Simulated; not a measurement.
# LuBi (rocksalt): a single-point run

Wanted: a converged single-point run for LuBi (rocksalt), and a check of what comes out. The structure is shown as the input types it.

Program: an electronic-structure code. Level of theory: DFT r2SCAN, scalar-relativistic, plane waves, PAW. These are calculated values, not measurements.

2 further runs of the same task are left out: 2 that didn't finish. Runs told in other sessions of the task aren't counted.

## (1) The starting structure

It takes space group Fm-3m (No. 225, cubic). The conventional cell has a = 6.203 Å, b = 6.203 Å, c = 6.203 Å, α = 90.00°, β = 90.00°, γ = 90.00°. Lu (site symmetry m-3m) is surrounded by 6 Bi at 3.10 Å. Bi (site symmetry m-3m) is surrounded by 6 Lu at 3.10 Å.

As a file:

```xyz
2
Lattice="0.0000 3.1014 3.1014 3.1014 0.0000 3.1014 3.1014 3.1014 0.0000" Properties=species:S:1:pos:R:3 pbc="T T T"
Lu    3.1014    3.1014    3.1014
Bi    0.0000    0.0000    0.0000
```

## (2) Running it

File input.yaml:

```yaml
crystal:
  lattice:
    - [0.0, 3.101446389, 3.101446389]
    - [3.101446389, 0.0, 3.101446389]
    - [3.101446389, 3.101446389, 0.0]
  atoms:
    - { symbol: Lu, position: [0.5, 0.5, 0.5] }
    - { symbol: Bi, position: [0.0, 0.0, 0.0] }
basis:
  ecutwfc: 500
  ecutrho_ratio: 4
kpoints:
  mp_grid: { grid: [10, 10, 10] }
hamiltonian:
  xc: r2scan
scf:
  occupations: { method: gaussian, width: 0.05 }
  conv_thr: 60
  max_iter: 80
output:
  forces: true
  stress: true
```

Launch:

```sh
$ dft run input.yaml --threads 2 --pin off --max-ram 2662MiB --backend cpu --events-out ev --progress --plain --runs-dir out
```

What happens when this is run?

Nothing was computed: the input was turned down at the start. Its message: «line 18 column 3: unknown field `conv_thr`, expected one of max_iter, algorithm, n_extra_bands, self_checks, convergence, ...»

In the input, scf.conv_thr is 60. A setting was typed under another program's name, or in the wrong section.

Fix: delete scf.conv_thr.
